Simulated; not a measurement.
# Zn3SbP: a trial structure relaxed, part 2 of 3

The task: take a trial cell of Zn3SbP to zero force and stress.

DFT PBE, scalar-relativistic, plane waves, PAW. Earlier steps stand in the parts before.

### Step 3. A loose first relaxation

input.yaml reads:

```yaml
crystal:
  lattice:
    - [4.239925, 0.0, 0.0]
    - [0.0, 4.239925, 0.0]
    - [0.0, 0.0, 5.90101383]
  atoms:
    - { symbol: Zn, position: [0.5, 0.0, 0.5] }
    - { symbol: Zn, position: [0.0, 0.5, 0.5] }
    - { symbol: Zn, position: [0.5, 0.5, 0.0] }
    - { symbol: Sb, position: [0.0, 0.0, 0.5] }
    - { symbol: P, position: [0.5, 0.5, 0.5] }
basis:
  ecutwfc: 420
kpoints:
  mp_grid: { grid: [4, 4, 4] }
hamiltonian:
  xc: pbe
scf:
  occupations: { method: gaussian, width: 0.1 }
  lower_state_search: "off"
output:
  forces: true
  stress: true
  eigenvalues: true
relax:
  adjacent_minimum: "off"
  f_tol: 0.04
  max_steps: 70
  cell: { stress_tol: 0.4 }
```

Launch:

```
dft run input.yaml --threads 1 --pin off --max-ram 2560MiB --backend cpu --events-out ev --progress --plain --runs-dir out
```

Log:

```text
Warning: RAYON_NUM_THREADS=1 ignored (pool sized by the plan → 1); use --threads N
Engine: dft, x86_64-unknown-linux-gnu
Pseudopotentials: kind: paw
Pseudopotential: Zn, paw, valence charge 12, recommended cutoff 420 eV (normal), Zn.paw
Pseudopotential: Sb, paw, valence charge 15, recommended cutoff 420 eV (normal), Sb.paw
Pseudopotential: P, paw, valence charge 5, recommended cutoff 420 eV (normal), P.paw
Functional definition: PBE
  parameter kappa = 0.804
  parameter beta = 0.06672455060314922
  exchange = pbe_x(kappa = kappa, mu = beta*pi^2/3)
  correlation = pbe_c(beta = beta)
Crystal: 5 atoms, lattice volume = 106.082 Å³
Basis set: ecut = 420 eV, 2051 PW (Γ), exchange–correlation on 60×60×80 points (8 copies of the dense FFT grid, shifted against one another)
Bands: 34, of which v1, the nominal top of the filled ones, is band 28 counted from 1 (27 counted from 0)
Symmetry: 16 space group operations
Space group: P4/mmm (ITA 123), of the structure as read, at distance tolerance 4.7e-5 Å
k-points: 18 of 64
Non-local potential: Zn, projectors of the file, l = 0: 2, l = 1: 2, l = 2: 3, l = 3: 1
Non-local potential: Sb, projectors of the file, l = 0: 2, l = 1: 2, l = 2: 2, l = 3: 2
Non-local potential: P, projectors of the file, l = 0: 2, l = 1: 2, l = 2: 2
PAW form: soft (Blöchl's): semilocal exchange-correlation on the pseudo side does not see the compensation charge
PAW one-centre angular grid: Zn, 590 points (default); XC on 64 Gauss nodes
PAW one-centre angular grid: Sb, 590 points (default); XC on 64 Gauss nodes
PAW one-centre angular grid: P, 110 points (default); XC on 64 Gauss nodes
Initial density: superposition of atomic densities (neutral atoms: chi_scale 0, normalization atom), corrected by the library's trained network
Initial wavefunctions: pseudopotential atomic-orbital guess
Functional: x = pbe(κ = 0.804, μ = 0.2195149727645171), c = pbe(β = 0.06672455060314922)
SCF iter   1: F=—  HF=-17185.856918 eV  |F-HF|=—  |Δ(HF+E_count)|=         —  Δρ=6.14e-3  dr2=5.10e-2  ethr=1.77e-3  ⟨swp⟩=8.7  Hψ=3221  notcnv=0  defer=1
preconditioner: auto → LDOS  [insulator: Δε(μ)=0.199 eV  Ē_g=10.566 eV  σ=0.100 eV  W_gap=0.72  n_scr=28 (ndim 8)  ℏωp=24.5 eV  f_vac=0.130  D(μ)=1.50/eV (n_scr^D=6)  ε∞_Penn≈6.4  β→1.0]
SCF iter   2: F=—  HF=-17185.849426 eV  |F-HF|=—  |Δ(HF+E_count)|=   7.49e-3  Δρ=3.71e-3  dr2=8.00e-3  ethr=9.10e-5  ⟨swp⟩=2.1  Hψ=1256  notcnv=0  defer=22
SCF iter   3: F=—  HF=-17185.851985 eV  |F-HF|=—  |Δ(HF+E_count)|=   2.56e-3  Δρ=4.23e-3  dr2=1.15e-2  ethr=1.43e-5  ⟨swp⟩=2.2  Hψ=1081  notcnv=0  defer=22
SCF iter   4: F=—  HF=-17185.846931 eV  |F-HF|=—  |Δ(HF+E_count)|=   5.05e-3  Δρ=1.54e-3  dr2=1.54e-3  ethr=1.43e-5  ⟨swp⟩=2.0  Hψ=1016  notcnv=0  defer=21
SCF iter   5: F=—  HF=-17185.846204 eV  |F-HF|=—  |Δ(HF+E_count)|=   7.27e-4  Δρ=4.97e-4  dr2=1.48e-4  ethr=2.75e-6  ⟨swp⟩=2.0  Hψ=992  notcnv=0  defer=19
SCF iter   6: F=—  HF=-17185.846130 eV  |F-HF|=—  |Δ(HF+E_count)|=   7.45e-5  Δρ=5.05e-5  dr2=2.45e-6  ethr=2.65e-7  ⟨swp⟩=2.0  Hψ=1073  notcnv=0  defer=17
SCF iter   7: F=—  HF=-17185.845955 eV  |F-HF|=—  |Δ(HF+E_count)|=   1.75e-4  Δρ=1.37e-5  dr2=1.64e-7  ethr=4.38e-9  ⟨swp⟩=2.1  Hψ=1018  notcnv=0  defer=17
SCF iter   8: F=-17185.845955 eV  HF=-17185.845955 eV  |F-HF|=6.33e-10  |Δ(HF+E_count)|=   1.19e-7  Δρ=3.01e-6  dr2=8.64e-9  ethr=1.79e-10  ⟨swp⟩=10.1  Hψ=2847  notcnv=0
SCF 1 converged in 8 iterations: F = -17185.845955 eV  dr2 = 8.64e-9
relax step   1: F+E_penalty+E_count = -17185.84595504 eV  Δ(F+E_penalty+E_count) = +0.000e0 eV  max|allowed force component| = 4.480e-28 eV/Å  Δτ_max = 0.0000 Å  P = +52.141 GPa  Ω = 106.082 Å³  (8 SCF iters, dr2 threshold 1.00e-7 eV, accepted)
Crystal: 5 atoms, lattice volume = 116.345 Å³
Basis set: ecut = 420 eV, 2307 PW (Γ), exchange–correlation on 60×60×80 points (8 copies of the dense FFT grid, shifted against one another)
Initial density: handed on by an earlier stage of this run
Initial wavefunctions: those handed on with the density
iter 1 solved again at ethr=2.07e-4 eV; its pass at ethr=3.10e-3 eV (dr2=1.16e-1 eV) is discarded
SCF iter   1: F=—  HF=-17189.957942 eV  |F-HF|=—  |Δ(HF+E_count)|=         —  Δρ=1.02e-2  dr2=1.17e-1  ethr=2.07e-4  ⟨swp⟩=1.1  Hψ=3728  notcnv=0
preconditioner: auto → LDOS  [insulator: Δε(μ)=0.170 eV  Ē_g=10.136 eV  σ=0.100 eV  W_gap=0.62  n_scr=28 (ndim 8)  ℏωp=23.3 eV  f_vac=0.148  D(μ)=2.99/eV (n_scr^D=20)  ε∞_Penn≈6.3  β→1.0]
SCF iter   2: F=—  HF=-17189.946321 eV  |F-HF|=—  |Δ(HF+E_count)|=   1.16e-2  Δρ=1.05e-2  dr2=6.85e-2  ethr=2.07e-4  ⟨swp⟩=2.7  Hψ=1156  notcnv=0
SCF iter   3: F=—  HF=-17189.926800 eV  |F-HF|=—  |Δ(HF+E_count)|=   1.95e-2  Δρ=3.99e-3  dr2=1.52e-2  ethr=1.22e-4  ⟨swp⟩=2.1  Hψ=1225  notcnv=0  defer=7
SCF iter   4: F=—  HF=-17189.921299 eV  |F-HF|=—  |Δ(HF+E_count)|=   5.50e-3  Δρ=1.27e-3  dr2=2.70e-3  ethr=2.72e-5  ⟨swp⟩=2.0  Hψ=948  notcnv=0  defer=7
SCF iter   5: F=—  HF=-17189.920608 eV  |F-HF|=—  |Δ(HF+E_count)|=   6.92e-4  Δρ=3.15e-4  dr2=1.43e-4  ethr=4.82e-6  ⟨swp⟩=2.0  Hψ=998  notcnv=0  defer=7
SCF iter   6: F=—  HF=-17189.920651 eV  |F-HF|=—  |Δ(HF+E_count)|=   4.29e-5  Δρ=8.98e-5  dr2=8.71e-6  ethr=2.54e-7  ⟨swp⟩=2.0  Hψ=1005  notcnv=0  defer=7
SCF iter   7: F=—  HF=-17189.920649 eV  |F-HF|=—  |Δ(HF+E_count)|=   1.56e-6  Δρ=5.62e-5  dr2=2.37e-6  ethr=1.56e-8  ⟨swp⟩=2.1  Hψ=854  notcnv=0  defer=7
SCF iter   8: F=-17189.920648 eV  HF=-17189.920648 eV  |F-HF|=1.25e-8  |Δ(HF+E_count)|=   1.05e-6  Δρ=9.57e-6  dr2=7.88e-8  ethr=8.93e-10  ⟨swp⟩=7.7  Hψ=3282  notcnv=0
the search or the solves at the SCF's close seem to have found levels that the self-consistency loop had missed (the run counts 1). By its estimate they hold under 1e-12 electrons; where the run keeps them, the occupations were computed again with them
SCF 2 converged in 8 iterations: F = -17189.920648 eV  dr2 = 7.88e-8
relax step   2: F+E_penalty+E_count = -17189.92064790 eV  Δ(F+E_penalty+E_count) = -4.075e0 eV  max|allowed force component| = 8.599e-30 eV/Å  Δτ_max = 0.0000 Å  P = +30.231 GPa  Ω = 116.345 Å³  energy of the carried Pulay correction = -7.532e-3 eV  (8 SCF iters, dr2 threshold 5.00e-7 eV, accepted)
Crystal: 5 atoms, lattice volume = 126.705 Å³
Basis set: ecut = 420 eV, 2475 PW (Γ), exchange–correlation on 60×60×80 points (8 copies of the dense FFT grid, shifted against one another)
iter 1 solved again at ethr=2.13e-4 eV; its pass at ethr=3.10e-3 eV (dr2=1.19e-1 eV) is discarded
SCF iter   1: F=—  HF=-17192.376698 eV  |F-HF|=—  |Δ(HF+E_count)|=         —  Δρ=9.18e-3  dr2=1.20e-1  ethr=2.13e-4  ⟨swp⟩=1.7  Hψ=3921  notcnv=0
preconditioner: auto → LDOS  [metal: Δε(μ)=0.024 eV  Ē_g=9.697 eV  σ=0.100 eV  W_gap=0.13  n_scr=28 (ndim 8)  ℏωp=22.4 eV  f_vac=0.163  D(μ)=6.44/eV (n_scr^D=64)  β→1.0]
SCF iter   2: F=—  HF=-17192.366660 eV  |F-HF|=—  |Δ(HF+E_count)|=   1.00e-2  Δρ=9.05e-3  dr2=5.69e-2  ethr=2.13e-4  ⟨swp⟩=2.2  Hψ=1106  notcnv=0
SCF iter   3: F=—  HF=-17192.350840 eV  |F-HF|=—  |Δ(HF+E_count)|=   1.58e-2  Δρ=3.02e-3  dr2=1.77e-2  ethr=1.02e-4  ⟨swp⟩=2.0  Hψ=1215  notcnv=0  defer=8
SCF iter   4: F=—  HF=-17192.347278 eV  |F-HF|=—  |Δ(HF+E_count)|=   3.56e-3  Δρ=1.48e-3  dr2=5.87e-3  ethr=3.17e-5  ⟨swp⟩=2.0  Hψ=761  notcnv=0  defer=8
SCF iter   5: F=—  HF=-17192.346206 eV  |F-HF|=—  |Δ(HF+E_count)|=   1.07e-3  Δρ=4.84e-4  dr2=6.62e-4  ethr=1.05e-5  ⟨swp⟩=2.1  Hψ=1002  notcnv=0  defer=8
SCF iter   6: F=—  HF=-17192.346138 eV  |F-HF|=—  |Δ(HF+E_count)|=   6.83e-5  Δρ=4.89e-4  dr2=2.48e-4  ethr=1.18e-6  ⟨swp⟩=2.9  Hψ=1198  notcnv=0  defer=8
SCF iter   7: F=—  HF=-17192.346252 eV  |F-HF|=—  |Δ(HF+E_count)|=   1.14e-4  Δρ=1.29e-4  dr2=4.25e-5  ethr=4.42e-7  ⟨swp⟩=2.6  Hψ=1005  notcnv=0  defer=8
SCF iter   8: F=—  HF=-17192.346242 eV  |F-HF|=—  |Δ(HF+E_count)|=   1.00e-5  Δρ=3.55e-5  dr2=1.44e-6  ethr=7.58e-8  ⟨swp⟩=2.0  Hψ=929  notcnv=0  defer=6
SCF iter   9: F=-17192.346242 eV  HF=-17192.346242 eV  |F-HF|=1.15e-7  |Δ(HF+E_count)|=   6.23e-7  Δρ=1.29e-5  dr2=1.76e-7  ethr=8.93e-10  ⟨swp⟩=9.5  Hψ=3216  notcnv=0
SCF 3 converged in 9 iterations: F = -17192.346242 eV  dr2 = 1.76e-7
relax step   3: F+E_penalty+E_count = -17192.34624213 eV  Δ(F+E_penalty+E_count) = -2.426e0 eV  max|allowed force component| = 3.353e-30 eV/Å  Δτ_max = 0.0000 Å  P = +16.256 GPa  Ω = 126.705 Å³  energy of the carried Pulay correction = -1.454e-2 eV  (9 SCF iters, dr2 threshold 5.00e-7 eV, accepted)
[... from here on, the SCF cycles and remarks between the steps are left out ...]
relax step   4: F+E_penalty+E_count = -17193.78305920 eV  Δ(F+E_penalty+E_count) = -1.437e0 eV  max|allowed force component| = 4.220e-30 eV/Å  Δτ_max = 0.0000 Å  P = +6.873 GPa  Ω = 133.962 Å³  energy of the carried Pulay correction = -1.951e-2 eV  (9 SCF iters, dr2 threshold 5.00e-7 eV, accepted)
relax step   5: F+E_penalty+E_count = -17194.46467944 eV  Δ(F+E_penalty+E_count) = -6.816e-1 eV  max|allowed force component| = 1.329e-29 eV/Å  Δτ_max = 0.0000 Å  P = +1.121 GPa  Ω = 135.908 Å³  energy of the carried Pulay correction = -2.136e-2 eV  (9 SCF iters, dr2 threshold 5.00e-7 eV, accepted)
relax step   6: F+E_penalty+E_count = -17194.83266070 eV  Δ(F+E_penalty+E_count) = -3.680e-1 eV  max|allowed force component| = 3.155e-30 eV/Å  Δτ_max = 0.0000 Å  P = -0.566 GPa  Ω = 132.165 Å³  energy of the carried Pulay correction = -1.976e-2 eV  (7 SCF iters, dr2 threshold 5.00e-7 eV, accepted)
relax step   7: F+E_penalty+E_count = -17195.04835643 eV  Δ(F+E_penalty+E_count) = -2.157e-1 eV  max|allowed force component| = 1.219e-29 eV/Å  Δτ_max = 0.0000 Å  P = -0.186 GPa  Ω = 126.569 Å³  energy of the carried Pulay correction = -1.689e-2 eV  (9 SCF iters, dr2 threshold 5.00e-7 eV, accepted)
relax step   8: F+E_penalty+E_count = -17195.08611162 eV  Δ(F+E_penalty+E_count) = -3.776e-2 eV  max|allowed force component| = 5.660e-30 eV/Å  Δτ_max = 0.0000 Å  P = -0.381 GPa  Ω = 125.059 Å³  energy of the carried Pulay correction = -1.619e-2 eV  (9 SCF iters, dr2 threshold 5.00e-7 eV, accepted)
relax step   9: F+E_penalty+E_count = -17195.08943714 eV  Δ(F+E_penalty+E_count) = -3.326e-3 eV  max|allowed force component| = 2.027e-29 eV/Å  Δτ_max = 0.0000 Å  P = +0.161 GPa  Ω = 123.670 Å³  energy of the carried Pulay correction = -1.538e-2 eV  (8 SCF iters, dr2 threshold 5.00e-7 eV, accepted)
relax step  10: F+E_penalty+E_count = -17195.37561151 eV  Δ(F+E_penalty+E_count) = -2.862e-1 eV  max|allowed force component| = 2.406e-29 eV/Å  Δτ_max = 0.0000 Å  P = +3.279 GPa  Ω = 123.670 Å³  stress off target by 4.78e0 GPa  SCF on the basis re-selected at this cell (its energy is not comparable with the rows above)  (10 SCF iters)
relax step  11: F+E_penalty+E_count = -17195.48471517 eV  Δ(F+E_penalty+E_count) = -1.091e-1 eV  max|allowed force component| = 3.802e-29 eV/Å  Δτ_max = 0.0000 Å  P = +1.106 GPa  Ω = 128.455 Å³  energy of the carried Pulay correction = -1.818e-3 eV  (8 SCF iters, dr2 threshold 5.00e-7 eV, accepted)
relax step  12: F+E_penalty+E_count = -17195.48518088 eV  Δ(F+E_penalty+E_count) = -4.657e-4 eV  max|allowed force component| = 1.006e-29 eV/Å  Δτ_max = 0.0000 Å  P = -0.762 GPa  Ω = 133.786 Å³  energy of the carried Pulay correction = -4.253e-3 eV  (6 SCF iters, dr2 threshold 5.00e-7 eV, accepted)
relax step  13: F+E_penalty+E_count = -17195.49804025 eV  Δ(F+E_penalty+E_count) = -1.286e-2 eV  max|allowed force component| = 1.933e-29 eV/Å  Δτ_max = 0.0000 Å  P = -0.058 GPa  Ω = 131.702 Å³  energy of the carried Pulay correction = -3.243e-3 eV  (5 SCF iters, dr2 threshold 5.00e-7 eV, accepted)
iter 1 solved again at ethr=3.27e-7 eV; its pass at ethr=3.10e-3 eV (dr2=1.83e-4 eV) is discarded
SCF iter   1: F=—  HF=-17195.491566 eV  |F-HF|=—  |Δ(HF+E_count)|=         —  Δρ=5.69e-4  dr2=1.88e-5  ethr=3.27e-7  ⟨swp⟩=3.4  Hψ=4465  notcnv=0
preconditioner: auto → LDOS  [metal: Δε(μ)=0.025 eV  Ē_g=8.919 eV  σ=0.100 eV  W_gap=0.14  n_scr=30 (ndim 8)  ℏωp=21.9 eV  f_vac=0.078  D(μ)=3.52/eV (n_scr^D=26)  β→1.0]
SCF iter   2: F=—  HF=-17195.500625 eV  |F-HF|=—  |Δ(HF+E_count)|=   9.06e-3  Δρ=8.83e-5  dr2=9.97e-6  ethr=3.36e-8  ⟨swp⟩=2.2  Hψ=1034  notcnv=0
SCF iter   3: F=—  HF=-17195.500616 eV  |F-HF|=—  |Δ(HF+E_count)|=   9.40e-6  Δρ=8.38e-5  dr2=5.38e-6  ethr=1.78e-8  ⟨swp⟩=2.0  Hψ=1005  notcnv=0
SCF iter   4: F=—  HF=-17195.500619 eV  |F-HF|=—  |Δ(HF+E_count)|=   2.70e-6  Δρ=1.52e-5  dr2=3.64e-7  ethr=9.61e-9  ⟨swp⟩=2.0  Hψ=922  notcnv=0
SCF iter   5: F=—  HF=-17195.500622 eV  |F-HF|=—  |Δ(HF+E_count)|=   2.88e-6  Δρ=4.57e-6  dr2=2.99e-8  ethr=6.51e-10  ⟨swp⟩=2.0  Hψ=1008  notcnv=0
SCF iter   6: F=—  HF=-17195.500622 eV  |F-HF|=—  |Δ(HF+E_count)|=   1.63e-7  Δρ=3.62e-6  dr2=1.13e-8  ethr=5.33e-11  ⟨swp⟩=2.0  Hψ=1028  notcnv=0
SCF iter   7: F=-17195.500622 eV  HF=-17195.500622 eV  |F-HF|=4.04e-10  |Δ(HF+E_count)|=   5.16e-9  Δρ=8.06e-7  dr2=1.11e-9  ethr=5.71e-12  ⟨swp⟩=4.7  Hψ=2943  notcnv=0
SCF 14 converged in 7 iterations: F = -17195.500622 eV  dr2 = 1.11e-9
relax step  14: F+E_penalty+E_count = -17195.50062174 eV  Δ(F+E_penalty+E_count) = -2.581e-3 eV  max|allowed force component| = 8.717e-30 eV/Å  Δτ_max = 0.0000 Å  P = -0.080 GPa  Ω = 131.702 Å³  stress off target by 1.07e-1 GPa  SCF on the basis re-selected at this cell (its energy is not comparable with the rows above)  (7 SCF iters)
basis re-selected at this cell: Δ(F+E_penalty+E_count) = -2.581e-3 eV, ΔP = -0.023 GPa vs the last step (what re-selecting the basis moved, of the pressure what is left beyond the Pulay correction that the steps carried, after the strain that the cell walked since its last selection, with what the two solves' SCF thresholds leave and, on support functions, any second-order correction that the steps lacked; it is no measure of the basis error at this ecutwfc). This SCF's stress stands 1.07e-1 GPa from its target on what of the cell is left free (relax.cell.stress_tol is 4.00e-1 GPa) and its largest allowed force component is 8.72e-30 eV/Å (relax.f_tol is 4.00e-2 eV/Å): within both
SCF converged after 7 iterations
Free energy (F): -17195.500622 eV
Harris-Foulkes:  -17195.500622 eV  (|F-HF|=4.04e-10)
Internal energy: -17195.483023 eV  (E = F + TS)
E sigma→0 (E₀):  -17195.491822 eV
Entropy (-TS):   -0.017599 eV (-3.520 meV/atom)
Fermi energy:    5.717182 eV
--- Per-component energies (eV) ---
  E_band       = -244.200555
  E_kinetic    = 665.686999
  E_local      = -8003.515867  (includes V_loc(G=0)·N_el)
  E_nonlocal   = 2232.311385
  E_hartree    = 3426.657717
  E_xc         = -608.357161
  E_vxc        = -308.241708  (∫ρ·V_xc dr)
  E_paw        = -10622.813751  (= ΣΔE_a)
  E_vpaw       = -1683.753970  (= ΣTr[D̂ρ^β])
  E_aug_tail   = -0.001119  (compensation charges beyond the density's cutoff)
  E_ewald      = -4285.451226
  E_smearing   = -0.017599  (= −TS)
  E_closure    = 0.000000  (closes the sum)
  Σ components = -17195.500622   (vs F -17195.500622, Δ=0.00e0)
--- Forces (eV/Å), atoms counted from 1 ---
  atom   1  Zn    -0.00000000    -0.00000000     0.00000000
  atom   2  Zn     0.00000000     0.00000000     0.00000000
  atom   3  Zn    -0.00000000    -0.00000000     0.00000000
  atom   4  Sb     0.00000000     0.00000000     0.00000000
  atom   5  P     -0.00000000     0.00000000     0.00000000
  max |Σ_I F_I| component: 1.95e-29 eV/Å
--- Stress (GPa, compression-positive) ---
       -0.066810       0.000000       0.000000
        0.000000      -0.066810      -0.000000
        0.000000      -0.000000      -0.107290
  P = ⅓ Tr σ = -0.0803 GPa (-0.803 kbar)
--- Band table (eV; the first three rows and the last of 18) ---
  k-point 0: bands = ["-22.8429", "-22.8207", "-22.8207", "-22.8179", "-22.7854", "-5.6826", "-3.7035", "-1.4504", "-1.4504", "-1.3400", "-1.3219", "-1.3194", "-1.1764", "-1.1511", "-1.1436", "-1.1436", "-1.1121", "-1.1059", "-1.0477", "-1.0477", "-1.0031", "-0.1350", "1.9191", "1.9191", "2.4938", "3.6251", "5.0523", "5.0523", "5.2016", "5.8945", "6.4129", "10.9067", "10.9067", "10.9987"]
  k-point 1: bands = ["-22.8422", "-22.8208", "-22.8208", "-22.8179", "-22.7854", "-5.4491", "-3.5941", "-1.5864", "-1.4685", "-1.4685", "-1.3232", "-1.3070", "-1.1895", "-1.1595", "-1.1551", "-1.1551", "-1.1060", "-1.0828", "-1.0828", "-1.0652", "-1.0030", "-0.2084", "1.1484", "2.1662", "2.1662", "3.8028", "5.0169", "5.1943", "5.1943", "6.5045", "7.8065", "9.0193", "9.0193", "9.4965"]
  k-point 2: bands = ["-22.8414", "-22.8210", "-22.8210", "-22.8179", "-22.7854", "-5.1607", "-3.4397", "-2.0551", "-1.4887", "-1.4887", "-1.3048", "-1.2874", "-1.2073", "-1.1714", "-1.1714", "-1.1697", "-1.1064", "-1.1064", "-1.0999", "-1.0183", "-1.0029", "-0.2630", "0.5031", "2.4385", "2.4385", "4.0184", "4.3912", "5.3666", "5.3666", "6.6620", "7.9676", "7.9676", "8.5208", "10.2488"]
  k-point 17: bands = ["-22.8403", "-22.8209", "-22.8209", "-22.8146", "-22.7853", "-4.4832", "-3.0904", "-2.0997", "-1.6911", "-1.6911", "-1.4305", "-1.4305", "-1.3361", "-1.3288", "-1.1930", "-1.1900", "-1.1677", "-1.1677", "-1.1290", "-1.0670", "-1.0670", "-1.0423", "0.8624", "0.8624", "1.1840", "4.6325", "5.5601", "5.5601", "7.0111", "7.0111", "9.7739", "10.5911", "11.0359", "11.1384"]
--- Relaxed structure (12 steps of the walk, 12 accepted, 2 SCFs on fresh bases) ---
  F+E_penalty+E_count = -17195.50062174 eV   max|allowed force component| = 8.717e-30 eV/Å   (the final SCF, on the basis selected at the relaxed cell)
  cell:  # Å, volume = 131.7024 Å³
    - [5.356636689111024, 4.6628394492268364e-33, 2.1157694797960402e-33]
    - [5.352831876395663e-33, 5.356636689111024, -7.0885940759922425e-34]
    - [1.0240524157280924e-33, -9.865715001488538e-34, 4.589965858828221]
  atoms:
    - { symbol: Zn, position: [0.5, -2.6160271662465017e-35, 0.5] }
    - { symbol: Zn, position: [3.35899328429347e-34, 0.5, 0.5] }
    - { symbol: Zn, position: [0.5, 0.5, -7.991988277544683e-37] }
    - { symbol: Sb, position: [1.4524044094034054e-34, 4.208198662822451e-35, 0.5] }
    - { symbol: P, position: [0.5, 0.5, 0.5] }
```

Run time: 24 s. Hardware: 1 thread of AMD EPYC 9R45 (Zen 5), shared host; peak memory 0.49 GiB.

Relaxation path:

| step | energy from step 1 (eV/cell) | largest force component (eV/Å) | pressure (GPa) | volume (Å³) |
| --- | --- | --- | --- | --- |
| 1 | 0.0000 | 0.0000 | 52.14 | 106.08 |
| 2 | -4.0747 | 0.0000 | 30.23 | 116.35 |
| 3 | -6.5003 | 0.0000 | 16.26 | 126.71 |
| 4 | -7.9371 | 0.0000 | 6.87 | 133.96 |
| 5 | -8.6187 | 0.0000 | 1.12 | 135.91 |
| 6 | -8.9867 | 0.0000 | -0.57 | 132.16 |
| 7 | -9.2024 | 0.0000 | -0.19 | 126.57 |
| 8 | -9.2402 | 0.0000 | -0.38 | 125.06 |
| 9 | -9.2435 | 0.0000 | 0.16 | 123.67 |
| 10 | -9.5297 | 0.0000 | 3.28 | 123.67 |
| 11 | -9.6388 | 0.0000 | 1.11 | 128.46 |
| 12 | -9.6392 | 0.0000 | -0.76 | 133.79 |
| 13 | -9.6521 | 0.0000 | -0.06 | 131.70 |
| 14 | -9.6547 | 0.0000 | -0.08 | 131.70 |

Step 1 is the start. Steps 10, 14 each repeat the geometry before them on a plane-wave basis chosen anew, so the energy can jump there without any move.

|  | before | after | change |
| --- | --- | --- | --- |
| a (Å) | 4.240 | 5.357 | +26.3 % |
| b (Å) | 4.240 | 5.357 | +26.3 % |
| c (Å) | 5.901 | 4.590 | -22.2 % |
| volume (Å³/atom) | 21.22 | 26.34 | +24.2 % |
| shortest distance (Å) | 2.120 | 2.295 | +8.3 % |
| space group (0.01 Å) | P4/mmm | P4/mmm | same |

Forces and stress were held to the start's 16 operations: a distortion of lower symmetry was not tested.

(Continued in part 3 of 3.)
